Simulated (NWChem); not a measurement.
# Atomisation of trans-dichloroethylene (C2H2Cl2)

SMILES: Cl/C=C/Cl
```xyz
6

Cl    -2.1352    -0.3536     0.0000
C     -0.5617     0.3701     0.0000
C      0.5617    -0.3701     0.0000
Cl     2.1352     0.3536     0.0000
H     -0.5553     1.4705     0.0000
H      0.5553    -1.4705     0.0000
```
Charge 0, spin multiplicity 1.

Program: NWChem. The geometry was optimised at PBE/def2-SVP, a minimum by its harmonic frequencies.

Basis set: def2-TZVP. The atomisation energy is electronic alone: no zero-point, thermal, spin-orbit or counterpoise terms. No value is extrapolated to the basis-set limit. Free atoms are single determinants with multiplicities Cl 2, C 3, H 2.

B3LYP has NWChem's definition, with VWN1-RPA local correlation. No SCF solution was tested for a lower state. Open-shell Hartree-Fock references start from PBE0 orbitals.

**Question.** For the atomisation energy, PBE0 gives 525.6 kcal/mol and PBE gives 540.4 kcal/mol. What do B3LYP, HF, LC-wPBE (omega 0.3 per bohr) give?

**Answer.** B3LYP: 512.1 kcal/mol; HF: 363.5 kcal/mol; LC-wPBE (omega 0.3 per bohr): 526.7 kcal/mol.
